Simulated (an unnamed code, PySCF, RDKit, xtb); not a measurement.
# CH4BFSe: from the formula to a structure

Given the formula CH4BFSe and nothing else, which arrangement of the atoms is the most stable in the gas at 298.15 K, and what are its properties?

Plan: many cheap relaxations first (GFN2-xTB), then density-functional screening, relaxation at r2SCAN-D4/def2-SVP, vibrations and a final energy. The numbers are computed, not measured.

12 further runs of the same task are left out: 12 set aside as unsound or not needed.

### 1 Candidates

A program enumerates the bonding patterns with one Lewis structure each (two rings at most, one unusual centre or charged pair), with their diastereomers. O–O, O–halogen and N–halogen bonds and N–N–N chains are not drawn. That gives 40 candidates.

c015 C=[B-](F)[SeH2+]; c021 FCB[SeH]; c024 F[Se@@H]1BC1; c026 [BH3-]/[Se+]=C/F; c031 B=[Se@](C)F; c044 [CH2+][BH2-][Se]F; c078 C[Se]BF; c133 [CH2+][B@H-](F)[SeH]; c148 B/[SeH]=C\F; c286 [BH3-]/[Se+]=C\F; c289 B/C=[SeH]\F; c301 B[C@H](F)[SeH]; c315 B#[Se@H](C)F; c322 F/C=[BH-]\[SeH2+]; c327 F/C=[BH-]/[SeH2+]; c344 C/[SeH]=B/F; c370 C/B=[SeH]\F; c447 C/B=[SeH]/F; c492 F[BH2-][CH+][SeH]; c516 [BH3-][C+](F)[SeH]; c527 C=[Se+][BH2-]F; c539 BC[Se]F; c546 [BH3-][CH+][Se]F; c549 FBC[SeH]; c558 CB[Se]F; c566 F[C@@H]1[BH2-][SeH+]1; c589 CB(F)[SeH]; c609 B=[Se@H](=C)F; c630 B[Se@H](#C)F; c635 B[Se]CF; c641 C/[SeH]=B\F; c643 C=[SeH]BF; c652 F[B@@H-]1C[SeH+]1; c709 B/[SeH]=C/F; c760 F[CH+][BH2-][SeH]; c770 B[Se@](=C)F; c829 F[Se@+]1[BH2-]C1; c848 C=[BH-][SeH+]F; c876 B=[SeH]CF; c926 B/C=[SeH]/F.

Candidates are built by distance geometry, with a force field where one applies, in up to four conformers (letters a to d). 6 starts with atoms placed at random are added, to find patterns that the rules miss.

### 2 First filter: tight binding

All 54 starts are relaxed the same way. One of them, c044a (enumerated, embedded by distance geometry and UFF), in full:

The input, start.xyz:

```xyz
8
c044a
C     -2.031063     2.792885    -1.696955
B     -1.738713     2.527386    -0.232326
F     -2.838203    -0.013877    -0.124916
Se    -3.255593     1.571360     0.687058
H     -2.106222     3.838605    -2.070834
H     -2.302251     1.965311    -2.365232
H     -1.476908     3.495322     0.401025
H     -0.772797     1.761454    -0.147462
```

The run is started by

```bash
$ xtb start.xyz --gfn 2 --opt
```

Log (excerpt; [...] marks lines left out):

```text
* xtb version 6.7.1
[...]
          :  # basis functions                  26          :
[...]
          :  # electrons                        24          :
[...]
          :  Hamiltonian                  GFN2-xTB          :
[...]
          :  net charge                          0          :
          :  unpaired electrons                  0          :
[...]
   *** convergence criteria satisfied after 19 iterations ***
[...]
   *** GEOMETRY OPTIMIZATION CONVERGED AFTER 18 ITERATIONS ***
[...]
   *** convergence criteria satisfied after 3 iterations ***
[...]
         ::                     SUMMARY                     ::
         :::::::::::::::::::::::::::::::::::::::::::::::::::::
         :: total energy             -13.312059585975 Eh    ::
         :: gradient norm              0.000679827006 Eh/a0 ::
         :: HOMO-LUMO gap              3.005224586509 eV    ::
         ::.................................................::
         :: SCC energy               -13.389836227159 Eh    ::
         :: -> isotropic ES            0.036574173614 Eh    ::
         :: -> anisotropic ES          0.001925792669 Eh    ::
         :: -> anisotropic XC          0.002479389481 Eh    ::
         :: -> dispersion             -0.004355628719 Eh    ::
         :: repulsion energy           0.077776641185 Eh    ::
         :: add. restraining           0.000000000000 Eh    ::
         :: total charge              -0.000000000000 e     ::
         :::::::::::::::::::::::::::::::::::::::::::::::::::::
[...]
        12        2.0000           -0.3997726             -10.8784 (HOMO)
        13                         -0.2893327              -7.8731 (LUMO)
[...]
     #   Z          covCN         q      C6AA      α(0)
     1   6          3.718    -0.121    22.950     6.843
     2   5          3.622     0.189    19.056     7.133
     3   9          0.776    -0.233    11.585     4.020
     4  34          2.588     0.235   228.041    26.313
     5   1          0.925     0.048     2.340     2.392
     6   1          0.925     0.071     2.073     2.251
     7   1          0.937    -0.105     5.722     3.740
     8   1          0.939    -0.084     5.030     3.506
[...]
     #   Z sym  total        # sym  WBO       # sym  WBO       # sym  WBO
 ---------------------------------------------------------------------------
     1   6      3.868 --     4      0.968     2      0.964     5      0.963
                             6      0.952
     2   5      3.414 --     1      0.964     8      0.963     7      0.959
                             4      0.513
     3   9      1.206 --     4      1.164
     4  34      2.726 --     3      1.164     1      0.968     2      0.513
     5   1      0.998 --     1      0.963
     6   1      0.995 --     1      0.952
     7   1      0.989 --     2      0.959
     8   1      0.993 --     2      0.963
 ---------------------------------------------------------------------------
[...]
molecular dipole:
                 x           y           z       tot (Debye)
 q only:       -0.296       0.697      -0.115
   full:       -0.437       0.849      -0.303       2.547
molecular quadrupole (traceless):
[...]
          | TOTAL ENERGY              -13.312059585975 Eh   |
          | GRADIENT NORM               0.000679827006 Eh/α |
          | HOMO-LUMO GAP               3.005224586509 eV   |
           -------------------------------------------------
[...]
```

### 3 Distinct minima at GFN2-xTB

54 of the 54 relaxations converged; 22 ended on a minimum already found. 32 distinct structures remain, the lowest 22 here:

```
label             start           SMILES after     spin  energy (kcal/mol)           note
c589a  drawn and random             CB(F)[SeH]  singlet                0.0               
c078a             drawn                C[Se]BF  singlet                0.5               
c609a             drawn               FBC[SeH]  singlet               17.4  bonds changed
c492a             drawn               FBC[SeH]  singlet               17.9  bonds changed
c558a             drawn                CB[Se]F  singlet               24.9               
c021a             drawn               FCB[SeH]  singlet               33.5               
c021b             drawn               FCB[SeH]  singlet               35.2               
c635b             drawn                B[Se]CF  singlet               35.3               
c635a             drawn                B[Se]CF  singlet               36.3               
c527a             drawn    [CH2][Se][BH2][F] ‡  singlet               36.6               
c447a             drawn              CB=[Se].F  singlet               38.2     fell apart
c770a             drawn  [F][Se]1[BH2][CH2]1 ‡  singlet               41.4  bonds changed
c539a             drawn                BC[Se]F  singlet               46.5               
c516a  drawn and random  [F][CH]1[BH2][SeH]1 ‡  singlet               51.3  bonds changed
c015a             drawn            C=BF.[SeH2]  singlet               59.6     fell apart
 c526            random    [F][BH][CH][SeH2] ‡  singlet               64.7               
c026a             drawn     [BH3][Se][CH][F] ‡  singlet               68.5               
c286a             drawn     [BH3][Se][CH][F] ‡  singlet               68.8               
c926a             drawn            B/C=[SeH]/F  singlet               73.9               
c630a             drawn    [BH2][CH][SeH][F] ‡  singlet               75.4  bonds changed
c024a             drawn    [CH2][BH][SeH][F] ‡  singlet               75.7  bonds changed
c044b             drawn      [CH2+][BH2-][Se]F  singlet               79.0
```

‡ marks the bonded skeleton alone, with all bonds drawn single: no Lewis structure was assigned that passes a check against the bond lengths.

### 4 Screening with a density functional

A choice of the minima (the low ones first, few conformers of a pattern, up to a cap) and the lowest that fell apart get a single point at r2SCAN-D4/def2-SVP on the tight-binding geometry, and one at HF/STO-3G for comparison. The lowest singlets are also tried as triplets at the same geometry (label ending in t). The first, c589a:

The input, input.yaml:

```yaml
crystal:
  periodic: [false, false, false]
  atoms:
    - symbol: C
      position_ang: [-1.972239, 1.102538, -0.408079]
    - symbol: B
      position_ang: [-0.561838, 0.969170, 0.281077]
    - symbol: F
      position_ang: [-0.478178, 0.545170, 1.528421]
    - symbol: Se
      position_ang: [1.123154, 1.351709, -0.566128]
    - symbol: H
      position_ang: [-1.956223, 1.678564, -1.330362]
    - symbol: H
      position_ang: [-2.363407, 0.113152, -0.646913]
    - symbol: H
      position_ang: [-2.693811, 1.557815, 0.268386]
    - symbol: H
      position_ang: [0.594459, 1.747989, -1.846248]
basis:
  gaussian:
    orbitals: def2-SVP
scf:
  lower_state_search: "off"
hamiltonian:
  xc: {name: r2SCAN}
  dispersion: d4
```

The run is started by

```bash
$ dft run input.yaml --threads 2 --pin off --max-ram 4350MiB --events-out events.jsonl --progress --plain --runs-dir runs
```

Log (excerpt; [...] marks lines left out):

```text
Warning: RAYON_NUM_THREADS=2 ignored (pool sized by the plan → 2); use --threads N
Functional definition: r2SCAN
  name "r2SCAN"
[...]
1038 factors; their error is unknown
[...]
mean field -69833.73855291 eV, -2566.3425568112 hartree, gradient 7.4e-6 eV, S^2 0.000000; 0 other end points of the search recorded, 0 dependent functions left out
reference -69833.73856123 eV, -2566.3425571170 hartree; 29, 29 occupied and 65, 65 virtual orbitals, 1038 factors
Total energy: -69833.77269001 eV, -2566.3438113268 hartree
Checks for a lower state left out: stability, starts, cluster_reference, orbital_swaps, neighbouring_geometries, increment
```

It took 1.5 s on 2 threads of Arm Neoverse V1, shared host.

Relative energies in kcal/mol, each column from its lowest structure that stays in one piece:

```
 label               SMILES     spin  GFN2-xTB  HF/STO-3G  r2SCAN-D4/def2-SVP
 c589a           CB(F)[SeH]  singlet       0.0        0.0                 0.0
 c078a              C[Se]BF  singlet       0.5        7.5                16.0
 c609a             FBC[SeH]  singlet      17.4       28.6                29.0
 c492a             FBC[SeH]  singlet      17.9       28.1                29.4
 c447a            CB=[Se].F  singlet      38.2       73.6                48.3
 c021a             FCB[SeH]  singlet      33.5       51.9                55.8
 c021b             FCB[SeH]  singlet      35.2       54.2                59.2
 c558a              CB[Se]F  singlet      24.9       65.1                61.8
 c527a  [CH2][Se][BH2][F] ‡  singlet      36.6       83.8                64.0
 c635b              B[Se]CF  singlet      35.3       57.1                69.8
 c635a              B[Se]CF  singlet      36.3       58.3                70.5
c609at             FBC[SeH]  triplet         –          –               123.3
c589at           CB(F)[SeH]  triplet         –          –               126.4
c078at              C[Se]BF  triplet         –          –               128.0
```

‡ marks the bonded skeleton alone, with all bonds drawn single: no Lewis structure was assigned that passes a check against the bond lengths.

### 5 Refinement at r2SCAN-D4/def2-SVP

3 candidates are relaxed at r2SCAN-D4/def2-SVP (chosen among the lowest in one piece). The first, c589a:

input.yaml: that of step 4 with these lines changed.

```diff
@@ -22,6 +22,9 @@
     orbitals: def2-SVP
+relax:
+  f_tol: 0.003
+total_charge: 0
+hamiltonian:
+  xc: r2scan
+  dispersion: d4
 scf:
-  lower_state_search: "off"
-hamiltonian:
-  xc: {name: r2SCAN}
-  dispersion: d4
+  lower_state_search: off
```

The run is started by

```bash
$ dft run input.yaml --threads 2 --pin off --max-ram 4350MiB --events-out events.jsonl --progress --plain --runs-dir runs
```

Log (excerpt; [...] marks lines left out):

```text
Warning: RAYON_NUM_THREADS=2 ignored (pool sized by the plan → 2); use --threads N
[...]
[... 2 set-up lines as earlier in the session ...]
[...]
1038 factors; their error is unknown
[...]
mean field -69833.73855283 eV, -2566.3425568084 hartree, gradient 2.1e-6 eV, S^2 0.000000; 0 other end points of the search recorded, 0 dependent functions left out
[...]
reference -69833.73856115 eV, -2566.3425571142 hartree; 29, 29 occupied and 65, 65 virtual orbitals, 1038 factors
relax step   1: F+E_penalty+E_count = -69833.77268162 eV  Δ(F+E_penalty+E_count) = +0.000e0 eV  max|allowed force component| = 8.862e-1 eV/Å  Δτ_max = 0.0000 Å  (16 SCF iters, accepted)
[...]
relax step   5: F+E_penalty+E_count = -69833.81194512 eV  Δ(F+E_penalty+E_count) = -3.860e-4 eV  max|allowed force component| = 4.839e-2 eV/Å  Δτ_max = 0.0209 Å  (21 SCF iters, accepted)
[...]
Total energy: -69833.81367208 eV, -2566.3453173899 hartree
Atom 0 at    -1.966464     1.089361    -0.425411 Å, force    -0.002320     0.000120    -0.002319 eV/Å
Atom 1 at    -0.566643     0.928356     0.248122 Å, force     0.001132     0.000856    -0.000242 eV/Å
Atom 2 at    -0.493737     0.419768     1.480798 Å, force    -0.000151    -0.000738     0.000951 eV/Å
Atom 3 at     1.157915     1.404117    -0.537001 Å, force    -0.000374    -0.000157     0.000322 eV/Å
Atom 4 at    -1.954700     1.515662    -1.436916 Å, force     0.000114    -0.000354     0.000778 eV/Å
Atom 5 at    -2.462759     0.103662    -0.464656 Å, force     0.000805     0.000898     0.000613 eV/Å
Atom 6 at    -2.604676     1.722175     0.216140 Å, force     0.000932    -0.000615     0.000111 eV/Å
Atom 7 at     0.582981     1.883008    -1.800923 Å, force    -0.000137    -0.000011    -0.000215 eV/Å
Dipole moment:    -0.275375     0.091293    -0.275557 e Å
Checks for a lower state left out: stability, starts, cluster_reference, orbital_swaps, neighbouring_geometries, increment
```

It took 32 s on 2 threads of Arm Neoverse V1, shared host.

Energy change by step (eV): 0.0000, -0.0349, -0.0382, -0.0389, -0.0393, -0.0396, -0.0398, -0.0402, -0.0406, -0.0407, -0.0408, -0.0409, -0.0410, -0.0410, -0.0410, -0.0410.

After the run. Bond lengths: C1–B2 1.562 Å, B2–F3 1.335 Å, B2–Se4 1.954 Å, C1–H5 1.098 Å, C1–H6 1.104 Å, C1–H7 1.104 Å, Se4–H8 1.469 Å. Angles: C1–B2–F3 119.1°, C1–B2–Se4 126.4°, F3–B2–Se4 114.6°, B2–C1–H5 115.3°, B2–C1–H6 109.0°, B2–C1–H7 109.1°, B2–Se4–H8 94.6°, H5–C1–H6 108.6°, H5–C1–H7 108.6°, H6–C1–H7 105.8°.

### 6 After refinement

```
label     spin  r2SCAN-D4/def2-SVP (kcal/mol)  r2SCAN-D4/def2-SVP, relaxed (kcal/mol)  time
c589a  singlet                            0.0                                     0.0  32 s
c078a  singlet                           16.0                                    15.9  56 s
c609a  singlet                           29.0                                    28.5  26 s
```

c589a: Bond lengths: C1–B2 1.562 Å, B2–F3 1.335 Å, B2–Se4 1.954 Å, C1–H5 1.098 Å, C1–H6 1.104 Å, C1–H7 1.104 Å, Se4–H8 1.469 Å. Angles: C1–B2–F3 119.1°, C1–B2–Se4 126.4°, F3–B2–Se4 114.6°, B2–C1–H5 115.3°, B2–C1–H6 109.0°, B2–C1–H7 109.1°, B2–Se4–H8 94.6°, H5–C1–H6 108.6°, H5–C1–H7 108.6°, H6–C1–H7 105.8°.

c078a: Bond lengths: B2–F3 1.326 Å, C1–Se4 1.961 Å, B2–Se4 1.927 Å, C1–H5 1.097 Å, C1–H6 1.097 Å, C1–H7 1.097 Å, B2–H8 1.209 Å. Angles: F3–B2–Se4 118.8°, C1–Se4–B2 98.7°, F3–B2–H8 119.7°, Se4–B2–H8 121.6°, Se4–C1–H5 109.4°, Se4–C1–H6 108.8°, Se4–C1–H7 108.8°, H5–C1–H6 110.0°, H5–C1–H7 110.0°, H6–C1–H7 109.8°.

c609a: Bond lengths: C1–B2 1.556 Å, B2–F3 1.338 Å, C1–Se4 1.995 Å, B2–H5 1.209 Å, Se4–H6 1.472 Å, C1–H7 1.098 Å, C1–H8 1.098 Å. Angles: C1–B2–F3 119.1°, B2–C1–Se4 92.5°, C1–B2–H5 123.0°, F3–B2–H5 117.9°, B2–C1–H7 119.8°, B2–C1–H8 116.1°, Se4–C1–H7 109.7°, Se4–C1–H8 104.5°, C1–Se4–H6 94.2°, H7–C1–H8 111.2°.

### 7 Vibrations and thermal terms

The lowest few in one piece go on as finalists. Harmonic vibrations at r2SCAN-D4/def2-SVP test each finalist and give the zero-point energy and the thermal terms. The first, c589a:

The input, input.yaml:

```yaml
basis:
  gaussian: {orbitals: def2-SVP}
crystal:
  periodic: [false, false, false]
  atoms:
    - {symbol: C, position_ang: [-1.966464, 1.089361, -0.425411]}
    - {symbol: B, position_ang: [-0.566643, 0.928356, 0.248122]}
    - {symbol: F, position_ang: [-0.493737, 0.419768, 1.480798]}
    - {symbol: Se, position_ang: [1.157915, 1.404117, -0.537001]}
    - {symbol: H, position_ang: [-1.954700, 1.515662, -1.436916]}
    - {symbol: H, position_ang: [-2.462759, 0.103662, -0.464656]}
    - {symbol: H, position_ang: [-2.604676, 1.722175, 0.216140]}
    - {symbol: H, position_ang: [0.582981, 1.883008, -1.800923]}
total_charge: 0
hamiltonian: {xc: r2scan, dispersion: d4}
scf: {lower_state_search: "off"}
phonons: {}
```

The run is started by

```bash
$ dft run input.yaml --threads 2 --pin off --max-ram 4350MiB --events-out events.jsonl --progress --plain --runs-dir runs
```

Log (excerpt; [...] marks lines left out):

```text
Warning: RAYON_NUM_THREADS=2 ignored (pool sized by the plan → 2); use --threads N
[... 2 set-up lines as earlier in the session ...]
[...]
1038 factors; their error is unknown
[...]
mean field -69833.77961265 eV, -2566.3440657290 hartree, gradient 4.5e-6 eV, S^2 0.000000; 0 other end points of the search recorded, 0 dependent functions left out
[...]
reference -69833.77962099 eV, -2566.3440660355 hartree; 29, 29 occupied and 65, 65 virtual orbitals, 1038 factors
[...]
1038 factors; their error is unknown
mean field -69833.77946407 eV, -2566.3440602686 hartree, gradient 2.2e-6 eV, S^2 0.000000; 0 other end points of the search recorded, 0 dependent functions left out
[...]
reference -69833.77947241 eV, -2566.3440605752 hartree; 29, 29 occupied and 65, 65 virtual orbitals, 1038 factors
[...]
1038 factors; their error is unknown
[...]
Atom 1 at    -0.566643     0.928356     0.248122 Å, force     0.001138     0.000807    -0.000217 eV/Å
Atom 2 at    -0.493737     0.419768     1.480798 Å, force    -0.000140    -0.000711     0.000929 eV/Å
Atom 3 at     1.157915     1.404117    -0.537001 Å, force    -0.000371    -0.000147     0.000329 eV/Å
Atom 4 at    -1.954700     1.515662    -1.436916 Å, force     0.000113    -0.000363     0.000797 eV/Å
Atom 5 at    -2.462759     0.103662    -0.464656 Å, force     0.000795     0.000896     0.000612 eV/Å
Atom 6 at    -2.604676     1.722175     0.216140 Å, force     0.000962    -0.000628     0.000091 eV/Å
Atom 7 at     0.582981     1.883008    -1.800923 Å, force    -0.000139    -0.000007    -0.000209 eV/Å
Dipole moment:    -0.275377     0.091292    -0.275556 e Å
Vibrations: 72.43 253.30 299.25 326.76 443.06 524.15 730.44 832.35 863.24 1070.70 1271.36 1356.57 1428.46 1428.97 2454.29 3031.74 3112.60 3166.77 cm⁻¹, zero-point energy 1.405140 eV
Checks for a lower state left out: stability, starts, cluster_reference, orbital_swaps, neighbouring_geometries, increment
```

It took 77 s on 2 threads of Arm Neoverse V1, shared host.

### 8 Thermal terms of the finalists

At 298.15 K and 1 atm, ideal gas, rigid rotor and harmonic oscillator:

```
label      SMILES     spin  point group  lowest mode (cm⁻¹)  zero-point (kcal/mol)  G − E (kcal/mol)
c589a  CB(F)[SeH]  singlet           Cs                  72                   32.4              13.5
c078a     C[Se]BF  singlet           Cs                  60                   33.4              14.3
c609a    FBC[SeH]  singlet           C1                 110                   31.8              12.8
```

Chiral structures get −RT ln 2 for their mirror image.

### 9 Energies at the top level

Single points at CCSD(T)/def2-TZVP on the refined geometries decide the order.

c589a, CCSD(T)/def2-TZVP:

input.yaml: that of step 7 with these lines changed.

```diff
@@ -1,3 +1 @@
-basis:
-  gaussian: {orbitals: def2-SVP}
 crystal:
@@ -13,5 +11,7 @@
     - {symbol: H, position_ang: [0.582981, 1.883008, -1.800923]}
-total_charge: 0
-hamiltonian: {xc: r2scan, dispersion: d4}
-scf: {lower_state_search: "off"}
-phonons: {}
+basis:
+  gaussian:
+    orbitals: def2-TZVP
+correlation:
+  method: ccsd_t
+  frozen_orbitals: {F: 1, C: 1, Se: 9, B: 1, H: 0}
```

The run is started by

```bash
$ dft run input.yaml --threads 2 --pin off --max-ram 4350MiB --events-out events.jsonl --progress --plain --runs-dir runs
```

Log (excerpt; [...] marks lines left out):

```text
Warning: RAYON_NUM_THREADS=2 ignored (pool sized by the plan → 2); use --threads N
Functional definition: HF
  name "HF"
[...]
1132 factors; integrals over basis functions are off by at most 1.2e-3 eV
[...]
mean field -69778.89780074 eV, -2564.3271963413 hartree, gradient 8.7e-6 eV, S^2 0.000000; 0 other end points of the search recorded, 0 dependent functions left out
12 core orbitals not correlated: weight in the atoms' cores, before any rotation towards them, 1.000 or more for the frozen orbitals, at most 0.000 for the correlated occupied ones
reference -69778.89780074 eV, -2564.3271963413 hartree; 17, 17 occupied and 136, 136 virtual orbitals, 1132 factors
second order -21.39311775 eV of doubles, -0.00000000 eV of singles
cycle   1  -21.56047024 eV  change   -1.7e-1 eV  update   9.9e-2
[...]
cycle  10  -22.14578839 eV  change    5.0e-6 eV  update   1.1e-5
perturbative correction -0.78223765 eV, -0.0287467033 hartree
Total energy: -69801.82582677 eV, -2565.1697857569 hartree
```

It took 67 s on 2 threads of Arm Neoverse V1, shared host; peak memory 1.5 GiB.

[end of part 1 of 2]
